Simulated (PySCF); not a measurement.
# C3H7FOSi: core binding energies at several levels of theory, part 3 of 4

PySCF 2.14.0. Atoms count from 0.

### 8 Core-electron binding energies: SCAN, X2C

Job settings and geometry (Å):

```
{"job": {"kind": "xps", "basis": "pcX-1"}, "charge": 0, "multiplicity": 1}
C      1.364407    -0.134416    -0.054260
C      0.239407     0.741737     0.439069
O     -0.325389     0.242546     1.671108
Si    -1.816698    -0.177319     0.992107
C     -1.015206     0.725517    -0.480946
F     -0.844870     0.075872    -1.675574
H      1.801795     0.277665    -0.975595
H      2.146090    -0.194546     0.716265
H      1.008933    -1.152212    -0.270637
H      0.608185     1.767150     0.618665
H     -2.050838    -1.641293     0.825672
H     -2.986128     0.443216     1.679667
H     -1.390288     1.742499    -0.683502
```

Method: delta-SCF UKS SCAN, pcX-1 on the ionised atom, pcseg-1 elsewhere, spin-free X2C.

Log:

```text
ground state, core basis on atom 0 (C), 133 functions
  cycle   1  E = -583.51550395  |g| = 7.62e-01
  cycle   2  E = -583.15604831  |g| = 1.53e+00
  cycle   3  E = -583.62132561  |g| = 1.96e-01
  cycle   4  E = -583.62842778  |g| = 8.05e-02
  cycle   5  E = -583.62960074  |g| = 2.21e-02
  cycle   6  E = -583.62967969  |g| = 7.98e-03
  cycle   7  E = -583.62969214  |g| = 1.16e-03
  cycle   8  E = -583.62969264  |g| = 6.02e-04
  cycle   9  E = -583.62969275  |g| = 9.37e-05
  E(ground) = -583.66796990 Eh
hole in C 1s of atom 0
  cycle   1  E = -572.39097329  |g| = 1.50e+00
  cycle   2  E = -571.82303723  |g| = 1.74e+00
  cycle   3  E = -572.88989997  |g| = 3.73e-01
  cycle   4  E = -572.90966527  |g| = 2.99e-01
  cycle   5  E = -572.94343347  |g| = 4.89e-02
  cycle   6  E = -572.94424981  |g| = 1.83e-02
  cycle   7  E = -572.94440594  |g| = 4.08e-03
  cycle   8  E = -572.94441603  |g| = 2.17e-03
  cycle   9  E = -572.94441883  |g| = 1.35e-03
  cycle  10  E = -572.94442051  |g| = 4.67e-04
  E(ion) = -572.98205596 Eh   <S^2> = 0.7671   hole on atom = 1.000   binding energy = 290.779 eV
ground state, core basis on atom 1 (C), 133 functions
  cycle   1  E = -583.62986975  |g| = 4.74e-02
  cycle   2  E = -583.62953880  |g| = 5.86e-02
  cycle   3  E = -583.63035804  |g| = 5.24e-03
  cycle   4  E = -583.63035745  |g| = 5.14e-03
  cycle   5  E = -583.63036045  |g| = 7.88e-04
  cycle   6  E = -583.63036182  |g| = 3.23e-04
  E(ground) = -583.66818158 Eh
hole in C 1s of atom 1
  cycle   1  E = -572.31899827  |g| = 1.51e+00
  cycle   2  E = -571.12445881  |g| = 2.19e+00
  cycle   3  E = -572.80072909  |g| = 4.76e-01
  cycle   4  E = -572.84683366  |g| = 3.28e-01
  cycle   5  E = -572.88338125  |g| = 7.16e-02
  cycle   6  E = -572.88537230  |g| = 2.11e-02
  cycle   7  E = -572.88553727  |g| = 8.76e-03
  cycle   8  E = -572.88557894  |g| = 3.83e-03
  cycle   9  E = -572.88559199  |g| = 2.14e-03
  cycle  10  E = -572.88559719  |g| = 7.74e-04
  cycle  11  E = -572.88559725  |g| = 2.27e-04
  E(ion) = -572.92247542 Eh   <S^2> = 0.7762   hole on atom = 1.000   binding energy = 292.406 eV
ground state, core basis on atom 2 (O), 133 functions
  cycle   1  E = -583.63301930  |g| = 3.57e-02
  cycle   2  E = -583.63279851  |g| = 4.19e-02
  cycle   3  E = -583.63322915  |g| = 6.79e-03
  cycle   4  E = -583.63323488  |g| = 5.22e-03
  cycle   5  E = -583.63324136  |g| = 6.00e-04
  cycle   6  E = -583.63324080  |g| = 2.65e-04
  E(ground) = -583.66848636 Eh
hole in O 1s of atom 2
  cycle   1  E = -563.04078561  |g| = 2.22e+00
  cycle   2  E = -562.36541368  |g| = 2.30e+00
  cycle   3  E = -563.77435782  |g| = 5.08e-01
  cycle   4  E = -563.83519920  |g| = 2.80e-01
  cycle   5  E = -563.86374840  |g| = 8.34e-02
  cycle   6  E = -563.86571455  |g| = 2.64e-02
  cycle   7  E = -563.86600930  |g| = 6.37e-03
  cycle   8  E = -563.86602736  |g| = 1.82e-03
  cycle   9  E = -563.86602897  |g| = 8.79e-04
  cycle  10  E = -563.86602928  |g| = 2.30e-04
  E(ion) = -563.90299994 Eh   <S^2> = 0.7632   hole on atom = 1.000   binding energy = 537.846 eV
ground state, core basis on atom 3 (Si), 145 functions
  cycle   1  E = -583.72794535  |g| = 1.81e-01
  cycle   2  E = -583.72796008  |g| = 3.80e-02
  cycle   3  E = -583.72776139  |g| = 4.34e-02
  cycle   4  E = -583.72806795  |g| = 1.36e-02
  cycle   5  E = -583.72810090  |g| = 1.24e-03
  cycle   6  E = -583.72810264  |g| = 1.99e-04
  E(ground) = -583.72439585 Eh
hole in Si 1s of atom 3
  cycle   1  E = -514.77269421  |g| = 4.35e+00
  cycle   2  E = -514.75690469  |g| = 2.19e+00
  cycle   3  E = -515.33381334  |g| = 9.84e-01
  cycle   4  E = -515.75137441  |g| = 4.45e-01
  cycle   5  E = -515.80786183  |g| = 1.92e-01
  cycle   6  E = -515.82331168  |g| = 6.03e-02
  cycle   7  E = -515.82453431  |g| = 2.37e-02
  cycle   8  E = -515.82471235  |g| = 7.89e-03
  cycle   9  E = -515.82474106  |g| = 2.27e-03
  cycle  10  E = -515.82474331  |g| = 5.25e-04
  cycle  11  E = -515.82474344  |g| = 2.20e-04
  E(ion) = -515.82912367 Eh   <S^2> = 0.7525   hole on atom = 1.000   binding energy = 1847.524 eV
hole in Si 2p of atom 3
  cycle   1  E = -579.42917971  |g| = 1.23e+00
  cycle   2  E = -579.22755476  |g| = 1.17e+00
  cycle   3  E = -579.66193452  |g| = 4.30e-01
  cycle   4  E = -579.73771035  |g| = 1.53e-01
  cycle   5  E = -579.74408996  |g| = 7.22e-02
  cycle   6  E = -579.74628200  |g| = 2.53e-02
  cycle   7  E = -579.74652768  |g| = 5.68e-03
  cycle   8  E = -579.74653497  |g| = 3.08e-03
  cycle   9  E = -579.74653968  |g| = 5.90e-04
  cycle  10  E = -579.74653938  |g| = 2.24e-04
  E(ion) = -579.75427922 Eh   <S^2> = 0.7521   hole on atom = 1.002   binding energy = 108.032 eV
  2p3/2 = 107.780 eV   2p1/2 = 108.403 eV
ground state, core basis on atom 4 (C), 133 functions
  cycle   1  E = -583.62858135  |g| = 4.99e-02
  cycle   2  E = -583.62816026  |g| = 6.41e-02
  cycle   3  E = -583.62917483  |g| = 1.17e-02
  cycle   4  E = -583.62919884  |g| = 5.38e-03
  cycle   5  E = -583.62920357  |g| = 1.75e-03
  cycle   6  E = -583.62920462  |g| = 4.18e-04
  E(ground) = -583.66711595 Eh
hole in C 1s of atom 4
  cycle   1  E = -572.31211264  |g| = 1.51e+00
  cycle   2  E = -568.98169920  |g| = 2.79e+00
  cycle   3  E = -572.39616941  |g| = 1.09e+00
  cycle   4  E = -572.80447631  |g| = 4.45e-01
  cycle   5  E = -572.87440979  |g| = 1.38e-01
  cycle   6  E = -572.88005785  |g| = 5.07e-02
  cycle   7  E = -572.88100060  |g| = 1.37e-02
  cycle   8  E = -572.88107593  |g| = 6.05e-03
  cycle   9  E = -572.88109895  |g| = 2.40e-03
  cycle  10  E = -572.88110615  |g| = 1.14e-03
  cycle  11  E = -572.88110673  |g| = 3.99e-04
  E(ion) = -572.91898474 Eh   <S^2> = 0.7745   hole on atom = 1.000   binding energy = 292.472 eV
ground state, core basis on atom 5 (F), 133 functions
  cycle   1  E = -583.62657257  |g| = 4.45e-02
  cycle   2  E = -583.62622234  |g| = 5.04e-02
  cycle   3  E = -583.62683072  |g| = 1.26e-02
  cycle   4  E = -583.62685624  |g| = 6.08e-03
  cycle   5  E = -583.62686025  |g| = 8.26e-04
  cycle   6  E = -583.62686112  |g| = 3.86e-04
  E(ground) = -583.66693549 Eh
hole in F 1s of atom 5
  cycle   1  E = -557.28975747  |g| = 2.57e+00
  cycle   2  E = -555.70394946  |g| = 2.62e+00
  cycle   3  E = -557.30466226  |g| = 1.32e+00
  cycle   4  E = -558.11657520  |g| = 3.93e-01
  cycle   5  E = -558.14629573  |g| = 2.34e-01
  cycle   6  E = -558.16719858  |g| = 6.07e-02
  cycle   7  E = -558.16876089  |g| = 5.58e-03
  cycle   8  E = -558.16877578  |g| = 2.72e-03
  cycle   9  E = -558.16877947  |g| = 7.50e-04
  cycle  10  E = -558.16877828  |g| = 2.62e-04
  E(ion) = -558.21403153 Eh   <S^2> = 0.7567   hole on atom = 1.000   binding energy = 692.609 eV
```

Run time: 48 s. Hardware: 1 thread of Arm Neoverse V1, shared host; peak memory 0.46 GiB.

Binding energies by hole, beside the orbital energy of the ground state; the difference holds orbital relaxation and, for a density functional, its self-interaction error:

```
       hole  stands for                                        environment  ΔSCF (eV; 2p as the shell's mean)  −ε (eV)   ⟨S²⟩
  C1s on C0          C0                                      methyl carbon                             290.78    273.5  0.767
  C1s on C1          C1                                 sp3 CH bonded to O                             292.41    275.4  0.776
  O1s on O2          O2       oxygen bonded to C, Si, in a 4-membered ring                             537.85    516.3  0.763
Si1s on Si3         Si3  silicon bonded to C, O, 2 H, in a 4-membered ring                            1847.52   1794.2  0.753
Si2p on Si3         Si3  silicon bonded to C, O, 2 H, in a 4-membered ring                             107.99     97.0  0.752
  C1s on C4          C4                          sp3 CH bonded to F and Si                             292.47    275.6  0.775
  F1s on F5          F5                          fluorine on an sp3 carbon                             692.61    666.2  0.757
```

With the spin-orbit splitting: Si3 2p3/2 107.78, 2p1/2 108.40 eV. The table gives each 2p level as the mean over the whole 2p shell (two parts 2p3/2, one part 2p1/2), which differs a little from the single hole in the log.

### 9 X-ray photoelectron lines: SCAN, X2C

Same as in step 8 but for these lines:

```diff
@@ -1,2 +1,2 @@
-{"job": {"kind": "xps", "basis": "pcX-1"}, "charge": 0, "multiplicity": 1}
+{"job": {"kind": "xps", "basis": "def2-TZVP"}, "charge": 0, "multiplicity": 1}
 C      1.364407    -0.134416    -0.054260
```

Method: delta-SCF UKS SCAN, def2-TZVP on the ionised atom, pcseg-1 elsewhere, spin-free X2C.

Log:

```text
ground state, core basis on atom 0 (C), 140 functions
  cycle   1  E = -583.53258002  |g| = 7.64e-01
  cycle   2  E = -583.16875748  |g| = 1.54e+00
  cycle   3  E = -583.63953409  |g| = 2.01e-01
  cycle   4  E = -583.64706273  |g| = 8.02e-02
  cycle   5  E = -583.64824333  |g| = 2.26e-02
  cycle   6  E = -583.64832105  |g| = 8.20e-03
  cycle   7  E = -583.64833613  |g| = 1.25e-03
  cycle   8  E = -583.64833818  |g| = 6.45e-04
  cycle   9  E = -583.64833787  |g| = 1.03e-04
  E(ground) = -583.68706314 Eh
hole in C 1s of atom 0
  cycle   1  E = -572.40841030  |g| = 1.47e+00
  cycle   2  E = -571.86802645  |g| = 1.61e+00
  cycle   3  E = -572.87887979  |g| = 4.10e-01
  cycle   4  E = -572.91406134  |g| = 3.00e-01
  cycle   5  E = -572.94841537  |g| = 4.13e-02
  cycle   6  E = -572.94900129  |g| = 1.88e-02
  cycle   7  E = -572.94916624  |g| = 4.15e-03
  cycle   8  E = -572.94917634  |g| = 2.30e-03
  cycle   9  E = -572.94917982  |g| = 1.49e-03
  cycle  10  E = -572.94917993  |g| = 4.51e-04
  E(ion) = -572.98681720 Eh   <S^2> = 0.7661   hole on atom = 1.000   binding energy = 291.169 eV
ground state, core basis on atom 1 (C), 140 functions
  cycle   1  E = -583.65363212  |g| = 2.66e-02
  cycle   2  E = -583.65358307  |g| = 2.92e-02
  cycle   3  E = -583.65378523  |g| = 7.52e-03
  cycle   4  E = -583.65379620  |g| = 3.17e-03
  cycle   5  E = -583.65379827  |g| = 6.71e-04
  cycle   6  E = -583.65379942  |g| = 1.75e-04
  E(ground) = -583.69216888 Eh
hole in C 1s of atom 1
  cycle   1  E = -572.34205112  |g| = 1.48e+00
  cycle   2  E = -571.16502526  |g| = 2.07e+00
  cycle   3  E = -572.79007315  |g| = 5.18e-01
  cycle   4  E = -572.85577245  |g| = 3.28e-01
  cycle   5  E = -572.89308415  |g| = 6.58e-02
  cycle   6  E = -572.89476747  |g| = 2.61e-02
  cycle   7  E = -572.89501736  |g| = 9.07e-03
  cycle   8  E = -572.89506399  |g| = 3.91e-03
  cycle   9  E = -572.89508099  |g| = 2.46e-03
  cycle  10  E = -572.89508556  |g| = 7.03e-04
  cycle  11  E = -572.89508574  |g| = 2.56e-04
  E(ion) = -572.93210526 Eh   <S^2> = 0.7754   hole on atom = 1.000   binding energy = 292.796 eV
ground state, core basis on atom 2 (O), 140 functions
  cycle   1  E = -583.67839152  |g| = 5.34e-02
  cycle   2  E = -583.67686831  |g| = 1.05e-01
  cycle   3  E = -583.67887487  |g| = 9.40e-03
  cycle   4  E = -583.67888854  |g| = 2.51e-03
  cycle   5  E = -583.67888972  |g| = 7.06e-04
  cycle   6  E = -583.67888934  |g| = 1.58e-04
  E(ground) = -583.71465061 Eh
hole in O 1s of atom 2
  cycle   1  E = -563.08057639  |g| = 2.14e+00
  cycle   2  E = -562.44443542  |g| = 2.08e+00
  cycle   3  E = -563.76618592  |g| = 5.74e-01
  cycle   4  E = -563.86295058  |g| = 2.65e-01
  cycle   5  E = -563.88726255  |g| = 9.48e-02
  cycle   6  E = -563.88996230  |g| = 2.54e-02
  cycle   7  E = -563.89024465  |g| = 4.74e-03
  cycle   8  E = -563.89025571  |g| = 1.83e-03
  cycle   9  E = -563.89025717  |g| = 8.48e-04
  cycle  10  E = -563.89025785  |g| = 2.51e-04
  E(ion) = -563.92741425 Eh   <S^2> = 0.7629   hole on atom = 1.000   binding energy = 538.438 eV
ground state, core basis on atom 3 (Si), 142 functions
  cycle   1  E = -583.68108661  |g| = 1.06e-01
  cycle   2  E = -583.67563894  |g| = 1.99e-01
  cycle   3  E = -583.68291898  |g| = 1.89e-02
  cycle   4  E = -583.68298397  |g| = 3.19e-03
  cycle   5  E = -583.68298616  |g| = 1.46e-03
  cycle   6  E = -583.68298565  |g| = 4.51e-04
  E(ground) = -583.68026404 Eh
hole in Si 1s of atom 3
  cycle   1  E = -514.71022781  |g| = 2.95e+00
  cycle   2  E = -514.55995319  |g| = 1.85e+00
  cycle   3  E = -515.21665909  |g| = 8.93e-01
  cycle   4  E = -515.60604591  |g| = 3.14e-01
  cycle   5  E = -515.62868551  |g| = 1.73e-01
  cycle   6  E = -515.64164454  |g| = 4.97e-02
  cycle   7  E = -515.64257392  |g| = 1.28e-02
  cycle   8  E = -515.64261894  |g| = 6.05e-03
  cycle   9  E = -515.64263342  |g| = 1.53e-03
  cycle  10  E = -515.64263550  |g| = 3.84e-04
  E(ion) = -515.64760999 Eh   <S^2> = 0.7523   hole on atom = 1.000   binding energy = 1851.263 eV
hole in Si 2p of atom 3
  cycle   1  E = -579.38544639  |g| = 1.18e+00
  cycle   2  E = -579.13352336  |g| = 1.14e+00
  cycle   3  E = -579.59729668  |g| = 4.65e-01
  cycle   4  E = -579.68932293  |g| = 1.58e-01
  cycle   5  E = -579.69655176  |g| = 7.45e-02
  cycle   6  E = -579.69879449  |g| = 2.79e-02
  cycle   7  E = -579.69909462  |g| = 5.84e-03
  cycle   8  E = -579.69910449  |g| = 2.51e-03
  cycle   9  E = -579.69910900  |g| = 7.02e-04
  cycle  10  E = -579.69910905  |g| = 2.45e-04
  E(ion) = -579.70919219 Eh   <S^2> = 0.7521   hole on atom = 1.003   binding energy = 108.058 eV
  2p3/2 = 107.810 eV   2p1/2 = 108.423 eV
ground state, core basis on atom 4 (C), 140 functions
  cycle   1  E = -583.65422595  |g| = 2.78e-02
  cycle   2  E = -583.65419812  |g| = 3.07e-02
  cycle   3  E = -583.65440047  |g| = 8.58e-03
  cycle   4  E = -583.65441124  |g| = 2.29e-03
  cycle   5  E = -583.65441062  |g| = 6.52e-04
  cycle   6  E = -583.65441165  |g| = 2.05e-04
  E(ground) = -583.69269116 Eh
hole in C 1s of atom 4
  cycle   1  E = -572.33646463  |g| = 1.47e+00
  cycle   2  E = -569.04834248  |g| = 2.64e+00
  cycle   3  E = -572.36575832  |g| = 1.13e+00
  cycle   4  E = -572.80515296  |g| = 4.61e-01
  cycle   5  E = -572.88432401  |g| = 1.47e-01
  cycle   6  E = -572.88963912  |g| = 7.68e-02
  cycle   7  E = -572.89180690  |g| = 1.40e-02
  cycle   8  E = -572.89188876  |g| = 6.29e-03
  cycle   9  E = -572.89191578  |g| = 2.48e-03
  cycle  10  E = -572.89192031  |g| = 1.24e-03
  cycle  11  E = -572.89192297  |g| = 4.02e-04
  E(ion) = -572.92975533 Eh   <S^2> = 0.7734   hole on atom = 1.000   binding energy = 292.874 eV
ground state, core basis on atom 5 (F), 140 functions
  cycle   1  E = -583.68823809  |g| = 5.33e-02
  cycle   2  E = -583.68766948  |g| = 7.73e-02
  cycle   3  E = -583.68849529  |g| = 1.15e-02
  cycle   4  E = -583.68851396  |g| = 3.69e-03
  cycle   5  E = -583.68851717  |g| = 5.78e-04
  cycle   6  E = -583.68851846  |g| = 2.68e-04
  E(ground) = -583.72854769 Eh
hole in F 1s of atom 5
  cycle   1  E = -557.33915567  |g| = 2.46e+00
  cycle   2  E = -555.75960256  |g| = 2.41e+00
  cycle   3  E = -557.27605885  |g| = 1.37e+00
  cycle   4  E = -558.16185716  |g| = 3.68e-01
  cycle   5  E = -558.18517120  |g| = 2.37e-01
  cycle   6  E = -558.20603092  |g| = 6.64e-02
  cycle   7  E = -558.20787824  |g| = 6.00e-03
  cycle   8  E = -558.20789422  |g| = 2.86e-03
  cycle   9  E = -558.20789815  |g| = 7.44e-04
  cycle  10  E = -558.20789798  |g| = 2.98e-04
  E(ion) = -558.25362367 Eh   <S^2> = 0.7564   hole on atom = 1.000   binding energy = 693.208 eV
```

Wall time 54 s (1 thread of Arm Neoverse V1, shared host); peak memory 0.46 GiB.

Binding energies by hole, beside the orbital energy of the ground state; the difference holds orbital relaxation and, for a density functional, its self-interaction error:

```csv
hole,stands for,environment,ΔSCF (eV; 2p as the shell's mean),−ε (eV),⟨S²⟩
C1s on C0,C0,methyl carbon,291.17,273.5,0.766
C1s on C1,C1,sp3 CH bonded to O,292.80,275.4,0.775
O1s on O2,O2,"oxygen bonded to C, Si, in a 4-membered ring",538.44,516.5,0.763
Si1s on Si3,Si3,"silicon bonded to C, O, 2 H, in a 4-membered ring",1851.26,1795.1,0.752
Si2p on Si3,Si3,"silicon bonded to C, O, 2 H, in a 4-membered ring",108.01,97.0,0.752
C1s on C4,C4,sp3 CH bonded to F and Si,292.87,275.6,0.773
F1s on F5,F5,fluorine on an sp3 carbon,693.21,666.7,0.756
```

With the spin-orbit splitting: Si3 2p3/2 107.81, 2p1/2 108.42 eV. The table gives each 2p level as the mean over the whole 2p shell (two parts 2p3/2, one part 2p1/2), which differs a little from the single hole in the log.

(Part 3 of 4 ends here.)
